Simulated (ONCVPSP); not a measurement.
**Pseudopotential generation for Br: ONCV, PBE**

Do these settings give a usable potential? It is generated, then checked for transferability, scattering, ghosts and hardness.

The numbers are computed with ONCVPSP 4.0.1 (PBE, scalar-relativistic, spin-unpolarised reference atom).

## 1. The design

The settings as typed:

* element: bromine (Br, Z = 35)
* type: optimised norm-conserving Vanderbilt (ONCV)
* frozen core: [Ar]
* valence charge: 17
* reference configuration: 3d10 4s1.75 4p5.25
* partial waves: 4s: rc 1.25 bohr, ncon 4, nbas 8, qcut 4.2 1/bohr, 2 projectors, debl 2.1 Ha; 4p: rc 1.65 bohr, ncon 4, nbas 8, qcut 5.3 1/bohr, 1 projector; 3d: rc 0.95 bohr, ncon 4, nbas 8, qcut 16.3 1/bohr, 2 projectors, debl 3.7 Ha
* local potential: polynomial inside 0.90 bohr (lpopt 3, dvloc0 0 Ha)
* core correction: Teter function fitted to the true core (icmod 2), fcfact 0.15

The nodes and maxima of the atom's own shells, from an earlier all-electron run, set the scale for the radii.

All-electron outer shells of the reference configuration (PBE, scalar-relativistic, ld1.x):

```csv
shell,level (eV),outermost node (bohr),outermost maximum (bohr)
3s,-238.48,0.23,0.48
3p,-173.89,0.21,0.48
3d,-67.11,–,0.43
4s,-20.34,0.67,1.41
4p,-8.01,0.70,1.66
```

## 2. Generating the potential

The input, Br.dat:

```
# ATOM AND REFERENCE CONFIGURATION
# atsym  z   nc   nv     iexc    psfile
  Br 35.00    5    3        4      upf
#
#   n    l    f
    1    0    2.00
    2    0    2.00
    2    1    6.00
    3    0    2.00
    3    1    6.00
    3    2   10.00
    4    0    1.75
    4    1    5.25
#
# PSEUDOPOTENTIAL AND OPTIMIZATION
# lmax
    2
#
#   l,   rc,      ep,       ncon, nbas, qcut
    0    1.25    0.00    4    8    4.20
    1    1.65    0.00    4    8    5.30
    2    0.95    0.00    4    8   16.30
#
# LOCAL POTENTIAL
# lloc, lpopt,  rc(5),   dvloc0
    4    3    0.90    0.00
#
# VANDERBILT-KLEINMAN-BYLANDER PROJECTORs
# l, nproj, debl
    0    2    2.10
    1    1    1.80
    2    2    3.70
#
# MODEL CORE CHARGE
# icmod, fcfact, rcfact
    2    0.15    0.75
#
# LOG DERIVATIVE ANALYSIS
# epsh1, epsh2, depsh
   -4.00    5.00    0.02
#
# OUTPUT GRID
# rlmax, drl
    6.00    0.01
#
# TEST CONFIGURATIONS
# ncnf
    4
# nvcnf
#   n    l    f
    3
    3    2   10.00
    4    0    2.00
    4    1    5.00
#
    3
    3    2   10.00
    4    0    2.00
    4    1    4.00
#
    3
    3    2   10.00
    4    0    2.00
    4    1    3.00
#
    3
    3    2   10.00
    4    0    2.00
    4    1    1.00
#
```

On the command line:

```console
$ oncvpsp.x < Br.dat > Br.out
```

What the program wrote to Br.out (without the consistency checks and plot data):

```text
ONCVPSP  (Optimized Norm-Conservinng Vanderbilt PSeudopotential)
scalar-relativistic version 4.0.1

#   n    l    f        energy (Ha)
    1    0    2.00    -4.8944722E+02
    2    0    2.00    -6.3704929E+01
    2    1    6.00    -5.6188058E+01
    3    0    2.00    -8.7638812E+00
    3    1    6.00    -6.3904186E+00
    3    2   10.00    -2.4662732E+00
    4    0    1.75    -7.4736366E-01
    4    1    5.25    -2.9445784E-01

Reference configufation results
  iterations    24
  all-electron total energy (Ha)   -2.60629973D+03

Begin loop to  construct optimized pseudo wave functions
and semi-local pseudopoentials for all angular momenta

   Wellstate for l =  0  n =  5
     eigenvalue =   1.3526
     asymptotic potential =   1.8526
     half-point radius =  2.5265

Calculating optimized projector #   1

 for l=   0

    Fraction of norm inside rc  0.247525
    Optimizing pswf for qcut=   4.20 a_B^-1,  ecut=   8.83 Ha
    Residual kinetic energy error=  9.94D-03 Ha

    Energy error per electron        Cutoff
         Ha          eV             Ha
         0.01000     0.27211        8.85
         0.00100     0.02721       22.90
         0.00010     0.00272       66.83
         0.00001     0.00027       86.16

Calculating optimized projector #   2

 for l=   0

    Fraction of norm inside rc  0.127079
    Optimizing pswf for qcut=   4.20 a_B^-1,  ecut=   8.83 Ha
    Residual kinetic energy error=  2.88D-02 Ha

    Energy error per electron        Cutoff
         Ha          eV             Ha
         0.01000     0.27211       20.95
         0.00100     0.02721      127.49
         0.00010     0.00272      152.90
         0.00001     0.00027      197.13

Calculating optimized projector #   1

 for l=   1

    Fraction of norm inside rc  0.335895
    Optimizing pswf for qcut=   5.30 a_B^-1,  ecut=  14.02 Ha
    Residual kinetic energy error=  2.80D-04 Ha

    Energy error per electron        Cutoff
         Ha          eV             Ha
         0.01000     0.27211        3.91
         0.00100     0.02721       11.52
         0.00010     0.00272       23.67
         0.00001     0.00027       68.54

   Wellstate for l =  2  n =  5
     eigenvalue =   1.2337
     asymptotic potential =   1.7337
     half-point radius =  4.1436

Calculating optimized projector #   1

 for l=   2

    Fraction of norm inside rc  0.891989
    Optimizing pswf for qcut=  16.30 a_B^-1,  ecut= 132.80 Ha
    Residual kinetic energy error=  1.89D-05 Ha

    Energy error per electron        Cutoff
         Ha          eV             Ha
         0.01000     0.27211       98.85
         0.00100     0.02721      113.64
         0.00010     0.00272      124.16
         0.00001     0.00027      169.11

Calculating optimized projector #   2

 for l=   2

    Fraction of norm inside rc  0.025259
    Optimizing pswf for qcut=  16.30 a_B^-1,  ecut= 132.80 Ha
    Residual kinetic energy error=  8.78D-06 Ha

    Energy error per electron        Cutoff
         Ha          eV             Ha
         0.01000     0.27211       82.36
         0.00100     0.02721      103.31
         0.00010     0.00272      119.02
         0.00001     0.00027      132.93

Construct Vanderbilt / Kleinmman-Bylander projectors

B matrix Hermiticity error, ll=   0
   1   2    2.0097E-04

  Orthonormal projector coefficients  2.6545E+01  5.1840E+00

B matrix Hermiticity error, ll=   2
   1   2   -4.7370E-04

  Orthonormal projector coefficients -2.6521E+01 -7.5979E+00

Model core correction analysis
  based on d2Exc/dn_idn_j

d2excae - all-electron derivatives

   -4.101182D-02   -5.879641D-03   -3.271978D-03
   -5.879451D-03   -3.033106D-02   -2.427085D-02
   -3.271946D-03   -2.427102D-02   -2.363239D-02

d2excps - pseudofunction derivatives with no core correction

   -6.361030D-02   -6.285995D-03   -3.210400D-03
   -6.285758D-03   -3.140592D-02   -2.481616D-02
   -3.210406D-03   -2.481658D-02   -2.384255D-02

rms 2nd derivative error    7.548536E-03

amplitude prefactor, scale prefactor
    0.2631    2.9210

d2excps - pseudofunction derivatives with core correction

   -5.555375D-02   -5.580747D-03   -2.882182D-03
   -5.580501D-03   -3.074526D-02   -2.456793D-02
   -2.882145D-03   -2.456817D-02   -2.378522D-02

rms 2nd derivative error    4.857088E-03

Pseudoatom total energy -149.268903

Diagnostic tests using Vanderbilt-Kleinman-Bylander pseudopotentials
  1 or more projectors used as specified by nproj input data

   l    rcore       rmatch      e in        delta e   norm test  slope test

   0   1.2556230   1.2937465  -0.7473637  -0.0000025   1.0000472   1.0000197
   0   1.2556230   1.2937465   1.3526363   0.0000199   1.0006735   1.0006735

   1   1.6533560   1.7035555  -0.2944578  -0.0000010   1.0000015   1.0000803

   2   0.9535691   0.9825215  -2.4662732  -0.0000306   1.0002920   1.0003339
   2   0.9535691   0.9825215   1.2337268   0.0000936   1.0004746   1.0004746

 Testing for bound ghosts
   n   l    E NL Schr. Eq   E Basis Diag.   E Cutoff

   1   0       -0.747366       -0.730760    164.85

   2   1       -0.294459       -0.284575     80.77

   3   2       -2.466304       -2.466010    379.94

 Testing for highly-localized positive-energy ghosts
       l    <radius>/rc     E Basis Diag.   E Cutoff

       0        0.281975        1.822947    164.85  WARNING - GHOST(+)

Test configuration 0

   n   l     f        eae           eps        diff
   1   0  2.0000 -489.44721700
   2   0  2.0000  -63.70492920
   2   1  6.0000  -56.18805798
   3   0  2.0000   -8.76388121
   3   1  6.0000   -6.39041856
   3   2 10.0000   -2.46627322   -2.46630379   -3.06D-05
   4   0  1.7500   -0.74736366   -0.74736619   -2.53D-06
   4   1  5.2500   -0.29445784   -0.29445883   -9.84D-07

    Total energies and differences
      AE_ref= -2.60629973D+03  AE_tst= -2.60629973D+03  dif=  0.00D+00
      PS_ref= -1.49268903D+02  PS_tst= -1.49268903D+02  dif=  7.62D-12
      PSP excitation error= -7.62D-12

Test configuration 1

   n   l     f        eae           eps        diff
   1   0  2.0000 -489.43222259
   2   0  2.0000  -63.69027665
   2   1  6.0000  -56.17347329
   3   0  2.0000   -8.74909825
   3   1  6.0000   -6.37571341
   3   2 10.0000   -2.45184156   -2.45195079   -1.09D-04
   4   0  2.0000   -0.73992800   -0.73999249   -6.45D-05
   4   1  5.0000   -0.28883916   -0.28889076   -5.16D-05

    Total energies and differences
      AE_ref= -2.60629973D+03  AE_tst= -2.60641272D+03  dif= -1.13D-01
      PS_ref= -1.49268903D+02  PS_tst= -1.49381905D+02  dif= -1.13D-01
      PSP excitation error=  1.03D-05

Test configuration 2

   n   l     f        eae           eps        diff
   1   0  2.0000 -489.85009186
   2   0  2.0000  -64.10483209
   2   1  6.0000  -56.58846601
   3   0  2.0000   -9.16127904
   3   1  6.0000   -6.78781641
   3   2 10.0000   -2.86339271   -2.85901084    4.38D-03
   4   0  2.0000   -1.11700682   -1.11645936    5.47D-04
   4   1  4.0000   -0.64203818   -0.64173370    3.04D-04

    Total energies and differences
      AE_ref= -2.60629973D+03  AE_tst= -2.60595137D+03  dif=  3.48D-01
      PS_ref= -1.49268903D+02  PS_tst= -1.48920572D+02  dif=  3.48D-01
      PSP excitation error=  3.11D-05

Test configuration 3

   n   l     f        eae           eps        diff
   1   0  2.0000 -490.33541981
   2   0  2.0000  -64.58373501
   2   1  6.0000  -57.06818863
   3   0  2.0000   -9.63552652
   3   1  6.0000   -7.26187731
   3   2 10.0000   -3.33636511   -3.32529066    1.11D-02
   4   0  2.0000   -1.53753508   -1.53601462    1.52D-03
   4   1  3.0000   -1.03727758   -1.03641520    8.62D-04

    Total energies and differences
      AE_ref= -2.60629973D+03  AE_tst= -2.60511493D+03  dif=  1.18D+00
      PS_ref= -1.49268903D+02  PS_tst= -1.48084570D+02  dif=  1.18D+00
      PSP excitation error=  4.66D-04

Test configuration 4

   n   l     f        eae           eps        diff
   1   0  2.0000 -491.47606143
   2   0  2.0000  -65.70047427
   2   1  6.0000  -58.18791469
   3   0  2.0000  -10.73464727
   3   1  6.0000   -8.36019078
   3   2 10.0000   -4.43062841   -4.40349711    2.71D-02
   4   0  2.0000   -2.47385794   -2.47062001    3.24D-03
   4   1  1.0000   -1.92158968   -1.92086788    7.22D-04

    Total energies and differences
      AE_ref= -2.60629973D+03  AE_tst= -2.60217469D+03  dif=  4.13D+00
      PS_ref= -1.49268903D+02  PS_tst= -1.45146077D+02  dif=  4.12D+00
      PSP excitation error=  2.21D-03
```

Wall time 5.5 s (1 thread, shared host).

All-electron and pseudo partial waves u(r) = r·R(r), from the program's wave files:

| r (bohr) | 3d AE | 3d PS |
| --- | --- | --- |
| 0.082 | 0.1607 | 0.0312 |
| 0.165 | 0.5913 | 0.2217 |
| 0.248 | 0.9819 | 0.5986 |
| 0.330 | 1.2115 | 1.0295 |
| 0.413 | 1.2940 | 1.3477 |
| 0.495 | 1.2720 | 1.4480 |
| 0.578 | 1.1886 | 1.3567 |
| 0.660 | 1.0766 | 1.1739 |
| 0.742 | 0.9547 | 0.9889 |
| 0.825 | 0.8326 | 0.8379 |
| 0.908 | 0.7182 | 0.7181 |
| 0.990 | 0.6157 | 0.6155 |
| 1.072 | 0.5248 | 0.5246 |
| 1.155 | 0.4444 | 0.4443 |
| 1.238 | 0.3752 | 0.3751 |
| 1.320 | 0.3165 | 0.3164 |
| 1.402 | 0.2665 | 0.2664 |
| 1.485 | 0.2234 | 0.2234 |
| 1.568 | 0.1870 | 0.1870 |
| 1.650 | 0.1567 | 0.1567 |
| 1.733 | 0.1308 | 0.1308 |
| 1.815 | 0.1094 | 0.1093 |
| 1.898 | 0.0911 | 0.0911 |
| 1.980 | 0.0761 | 0.0761 |
| 2.062 | 0.0635 | 0.0634 |
| 2.145 | 0.0528 | 0.0528 |

Densities times 4π (e/bohr³); a dash where the program caps the true core:

| r (bohr) | pseudo valence | true core | model core |
| --- | --- | --- | --- |
| 0.082 | 1.544 | – | 28.07 |
| 0.248 | 58.45 | 329.1 | 24.4 |
| 0.413 | 106.9 | 98.48 | 18.4 |
| 0.578 | 55.91 | 45.02 | 11.93 |
| 0.742 | 19.03 | 14.81 | 6.58 |
| 0.908 | 7.972 | 4.189 | 2.98 |
| 1.072 | 4.461 | 1.14 | 1.085 |
| 1.238 | 3.098 | 0.2995 | 0.2874 |
| 1.402 | 2.387 | 0.07964 | 0.04813 |
| 1.568 | 1.85 | 0.02084 | 0.002514 |
| 1.733 | 1.411 | 0.005525 | 0.0002199 |
| 1.898 | 1.057 | 0.001473 | 0.0005649 |
| 2.062 | 0.7818 | 0.0003984 | 0.0001492 |

## 3. The configuration tests of the same run

The tests as a table, with energies relative to 3d10 4s1.75 4p5.25.

| valence configuration | charge | ΔE all-electron (eV) | error AE − PS (meV) |
| --- | --- | --- | --- |
| 3d10 4s2 4p5 | 0 | -3.075 | +0.3 |
| 3d10 4s2 4p4 | +1 | 9.479 | +0.8 |
| 3d10 4s2 4p3 | +2 | 32.240 | +13 |
| 3d10 4s2 4p1 | +4 | 112.248 | +60 |

## 4. Logarithmic derivatives

Taken from the files of the generation run. The phase is arctan(r·R′/R) of the radial function R, unwrapped, with energies in Ha. A pole is an energy at which the radial function vanishes at the test radius. The pseudo phase is shifted by a multiple of π to meet the all-electron one at the reference energy. Levels narrower than the energy grid can be missing from the poles. The last column is the largest difference on the grid between −0.5 and +0.5 Ha.

| channel | radius (bohr) | reference (Ha) | poles AE | poles PS | window around the reference with phases within 0.05 rad (Ha) | largest difference near zero (rad) |
| --- | --- | --- | --- | --- | --- | --- |
| s | 1.27 | -0.75 | none | 1.80 | below 1.8 | 0.000 |
| p | 1.67 | -0.29 | 2.29 | 1.63, 4.20 | below 1.4 | 0.007 |
| d | 0.97 | -2.47 | -1.27 | -1.27 | the whole range | 0.000 |

Phases (rad) along the scan:

| E (Ha) | p AE | p PS | d AE | d PS |
| --- | --- | --- | --- | --- |
| -3.98 | 1.258 | 1.250 | 0.153 | 0.153 |
| -3.50 | 1.221 | 1.212 | -0.386 | -0.386 |
| -3.02 | 1.170 | 1.161 | -0.881 | -0.881 |
| -2.54 | 1.096 | 1.085 | -1.196 | -1.196 |
| -2.06 | 0.977 | 0.964 | -1.385 | -1.385 |
| -1.58 | 0.763 | 0.746 | -1.510 | -1.510 |
| -1.10 | 0.329 | 0.312 | -1.600 | -1.600 |
| -0.62 | -0.384 | -0.388 | -1.672 | -1.672 |
| -0.14 | -0.933 | -0.934 | -1.734 | -1.734 |
| 0.34 | -1.209 | -1.217 | -1.791 | -1.791 |
| 0.82 | -1.357 | -1.377 | -1.848 | -1.848 |
| 1.30 | -1.450 | -1.492 | -1.907 | -1.907 |
| 1.78 | -1.516 | -1.615 | -1.972 | -1.972 |
| 2.26 | -1.568 | -1.988 | -2.048 | -2.048 |
| 2.74 | -1.614 | -4.333 | -2.138 | -2.138 |
| 3.22 | -1.659 | -4.581 | -2.252 | -2.251 |
| 3.70 | -1.708 | -4.661 | -2.399 | -2.397 |
| 4.18 | -1.768 | -4.710 | -2.590 | -2.587 |
| 4.66 | -1.852 | -4.751 | -2.834 | -2.829 |

## 5. Plane-wave cutoff and ghosts

From the same output: the cutoffs (Ha) at which the residual kinetic energy of the hardest occupied pseudo-wave falls to 1 and 0.1 mHa per electron are 114 Ha and 124 Ha.

The program's own ghost test: no bound ghost flagged; GHOST(+) flagged for s at 49.6 eV.

Cutoff (Ha) at which the first wave of each channel reaches a given error (Ha per electron):

| error | s | p | d |
| --- | --- | --- | --- |
| 1.0e-02 | 8.8 | 3.9 | 98.8 |
| 3.2e-03 | 12.2 | 9.0 | 106.4 |
| 1.0e-03 | 22.9 | 11.5 | 113.6 |
| 3.2e-04 | 41.9 | 14.0 | 119.1 |
| 1.0e-04 | 66.8 | 23.7 | 124.2 |
| 3.2e-05 | 78.3 | 56.9 | 130.8 |
| 1.0e-05 | 86.2 | 68.5 | 169.1 |

## 6. Results

| quantity | value |
| --- | --- |
| cutoffs for 1 and 0.1 mHa per electron, occupied waves | 114 Ha and 124 Ha |
| bound ghosts | none found |
| GHOST(+) flags | s at 50 eV |
| largest test error (AE − PS) | +60 meV, for 3d10 4s2 4p1 |
| largest phase difference near zero energy, channels read | 0.007 rad |
| rms error of d²Exc/dn², without and with the model core | 7.55 and 4.86 mHa |

The worst unpolarised test, 3d10 4s2 4p1, is off by 60 meV on 112.2 eV; by total energies transferability rates as fair. That test lies far up in energy; among those under 40 eV, nearer to bonding, the largest error is 13 meV. It counts as very hard, with 114 Ha needed at the looser tolerance. At the looser tolerance the 3d wave is the slowest; 4s needs 23 Ha. The program's ghost test flags no bound state. Near zero energy the phases of the channels with partial waves agree within 0.007 rad. The program also flags highly localised states, GHOST(+) (s). These are tests on the free atom; a crystal test is still owed.
